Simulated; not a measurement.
# One shape, several levels: doublet GeO+

Wanted: a comparison of 6 runs (U-revPBE/STO-3G, UHSE06/STO-3G, UPBE0/STO-3G, UCCSDT/STO-3G, UCCSDTQ/STO-3G, UCCSD(T)/STO-3G) of doublet GeO+. 

Program for the calculation: unnamed code.

28 further runs of the same task are left out: 24 that didn't finish, 4 set aside as unsound or not needed.

**1. The molecule**

The species is GeO+ (2 atoms), meant as a doublet with charge +1. As SMILES of the parent species, `[O]=[Ge]`. Geometry: relaxed at PBE0-D4/def2-TZVP. That shape belongs to the parent species and isn't relaxed for this state.

Bond lengths: O1–Ge2 1.623 Å.

**2. A single-point energy at U-revPBE/STO-3G (run 1)**

Contents of molecule.yaml:

```yaml
crystal:
  periodic: [false, false, false]
  atoms:
    - {symbol: O, position_ang: [-0.000000, -0.000000, -0.023040]}
    - {symbol: Ge, position_ang: [0.000000, 0.000000, 1.599530]}
basis:
  gaussian:
    orbitals: STO-3G
total_charge: 1
magnetization:
  spin_polarized: true
  initial_magnetization: 1
hamiltonian:
  xc: {name: revPBE}
accuracy: high
```

On the command line:

```console
$ dft run molecule.yaml --threads 1 --pin off --max-ram 3480MiB --events-out events.jsonl --progress --plain --runs-dir runs
```

Standard output:

```text
Warning: RAYON_NUM_THREADS=1 ignored (pool sized by the plan → 1); use --threads N
Functional definition: revPBE
  name "revPBE"
  parameter kappa = 1.245
  parameter beta = 0.06672455060314922
  exchange = pbe_x(kappa = kappa, mu = beta*pi^2/3)
  correlation = pbe_c(beta = beta)
303 factors; integrals over basis functions are off by at most 2.6e-8 eV
mean field evaluation 1: about -57499.5225 eV, gradient 1.7e2 eV
mean field evaluation 2: about -57644.7984 eV, gradient 8.3e1 eV
mean field evaluation 4: about -57860.6306 eV, gradient 4.6e1 eV
mean field evaluation 8: about -57869.4713 eV, gradient 2.1e1 eV
mean field evaluation 16: about -57871.5621 eV, gradient 4.5e-8 eV
mean field evaluation 32: about -57870.1267 eV, gradient 8.0e0 eV
mean field -57871.56205499 eV, -2126.7406787671 hartree, gradient 1.8e-8 eV, S^2 0.752187; 6 other end points of the search recorded, 0 dependent functions left out
reference -57871.56205654 eV, -2126.7406788243 hartree; 20, 19 occupied and 3, 4 virtual orbitals, 303 factors
Total energy: -57871.56205654 eV, -2126.7406788243 hartree
```

It took 3.3 s on 1 thread of Arm Neoverse V2, shared host; peak memory 0.11 GiB.

**3. A single-point energy at UHSE06/STO-3G (run 2)**

Contents of run.yaml:

```yaml
basis:
  gaussian:
    orbitals: STO-3G
crystal:
  periodic: [false, false, false]
  atoms:
    - {symbol: O, position_ang: [-0.000000, -0.000000, -0.023040]}
    - {symbol: Ge, position_ang: [0.000000, 0.000000, 1.599530]}
total_charge: 1
magnetization:
  spin_polarized: true
  initial_magnetization: 1
hamiltonian:
  xc: hse06
accuracy: high
```

On the command line:

```console
$ dft run run.yaml --threads 1 --pin off --max-ram 3480MiB --events-out events.jsonl --progress --plain --runs-dir runs
```

Standard output:

```text
Warning: RAYON_NUM_THREADS=1 ignored (pool sized by the plan → 1); use --threads N
Functional definition: HSE06
  name "HSE06"
  parameter a = 0.25
  parameter omega = 0.11/bohr
  exchange = pbe_x - a*pbe_x_sr(omega) + a*exact_x_sr(omega)
  correlation = pbe_c
303 factors; integrals over basis functions are off by at most 2.6e-8 eV
39 factors; integrals over basis functions are off by at most 3.8e-10 eV
mean field evaluation 1: about -57836.7378 eV, gradient 5.4e1 eV
mean field evaluation 2: about -57689.5565 eV, gradient 1.1e2 eV
mean field evaluation 4: about -57867.5659 eV, gradient 1.2e1 eV
mean field evaluation 8: about -57868.4909 eV, gradient 5.5e-1 eV
mean field evaluation 16: about -57868.4921 eV, gradient 6.0e-4 eV
mean field -57868.49209782 eV, -2126.6278599222 hartree, gradient 2.0e-8 eV, S^2 0.758809; 1 other end points of the search recorded, 0 dependent functions left out
reference -57868.49209907 eV, -2126.6278599680 hartree; 20, 19 occupied and 3, 4 virtual orbitals, 303 factors
Total energy: -57868.49209907 eV, -2126.6278599680 hartree
```

It took 1.8 s on 1 thread of Arm Neoverse V2, shared host; peak memory 0.11 GiB.

Runs 3 to 4 aren't shown in full; the table further down has their settings and results.

**4. A single-point energy at UCCSDTQ/STO-3G (run 5)**

Contents of run.yaml:

```yaml
crystal:
  periodic: [false, false, false]
  atoms:
    - {symbol: O, position_ang: [-0.000000, -0.000000, -0.023040]}
    - {symbol: Ge, position_ang: [0.000000, 0.000000, 1.599530]}
basis:
  gaussian: {orbitals: STO-3G}
total_charge: 1
magnetization: {spin_polarized: true, initial_magnetization: 1}
correlation: {method: ccsdtq, frozen_orbitals: {Ge: 9, O: 1}}
accuracy: high
scf: {omitted_lower_state_checks: [cluster_reference, increment]}
```

On the command line:

```console
$ dft run run.yaml --threads 1 --pin off --max-ram 3480MiB --events-out events.jsonl --progress --plain --runs-dir runs
```

Standard output:

```text
Warning: RAYON_NUM_THREADS=1 ignored (pool sized by the plan → 1); use --threads N
[... 20 lines left out ...]
10 core orbitals not correlated: weight in the atoms' cores, before any rotation towards them, 1.000 or more for the frozen orbitals, at most 0.000 for the correlated occupied ones
[... 87 lines left out ...]
Total energy: -57835.74180195 eV, -2125.4243087477 hartree
Checks for a lower state left out: cluster_reference, increment
```

Run time: 1.9 min. Hardware: 1 thread of Arm Neoverse V2, shared host; peak memory 0.7 GiB.

**5. The energy at UCCSD(T)/STO-3G (run 6)**

Contents of input.yaml:

```yaml
crystal:
  periodic: [false, false, false]
  atoms:
    - {symbol: O, position_ang: [-0.000000, -0.000000, -0.023040]}
    - {symbol: Ge, position_ang: [0.000000, 0.000000, 1.599530]}
basis:
  gaussian: {orbitals: STO-3G}
total_charge: 1
magnetization: {spin_polarized: true, initial_magnetization: 1}
correlation: {method: ccsd_t, frozen_orbitals: {Ge: 9, O: 1}}
accuracy: high
scf: {omitted_lower_state_checks: [cluster_reference, increment]}
```

On the command line:

```console
$ dft run input.yaml --threads 1 --pin off --max-ram 3480MiB --events-out events.jsonl --progress --plain --runs-dir runs
```

Standard output:

```text
Warning: RAYON_NUM_THREADS=1 ignored (pool sized by the plan → 1); use --threads N
[... 20 lines left out ...]
10 core orbitals not correlated: weight in the atoms' cores, before any rotation towards them, 1.000 or more for the frozen orbitals, at most 0.000 for the correlated occupied ones
[... 41 lines left out ...]
Total energy: -57835.71185927 eV, -2125.4232083745 hartree
Checks for a lower state left out: cluster_reference, increment
```

Wall time 1.3 s (1 thread of Arm Neoverse V2, shared host).

**6. Overview of the runs**

| run | level | frozen core orbitals | energy (Eh) | ⟨S²⟩ | wall time |
| --- | --- | --- | --- | --- | --- |
| 1 | U-revPBE/STO-3G | – | -2126.740679 | 0.752 | 3.3 s |
| 2 | UHSE06/STO-3G | – | -2126.627860 | 0.759 | 1.8 s |
| 3 | UPBE0/STO-3G | – | -2126.632901 | 0.759 | 1.4 s |
| 4 | UCCSDT/STO-3G | 10 | -2125.424102 | 0.776 | 2.2 s |
| 5 | UCCSDTQ/STO-3G | 10 | -2125.424309 | 0.776 | 1.9 min |
| 6 | UCCSD(T)/STO-3G | 10 | -2125.423208 | 0.776 | 1.3 s |

**7. Outcome**

| quantity | value |
| --- | --- |
| run 6: total energy | -2125.42321 Eh |
| run 6: correlation energy (10 core orbitals frozen) | -78.9 mEh |
| run 6: (T) correction | -6.60 mEh |
| run 6: ⟨S²⟩ of the reference determinant | 0.776 |
| run 6: T1 diagnostic | 0.029 |

Totals of different functionals can't be ranked against each other. In runs 1, 2, 3, 4, 5, 6 the basis is minimal, so the values are rough. All runs together took 2 min, the longest 1.9 min.
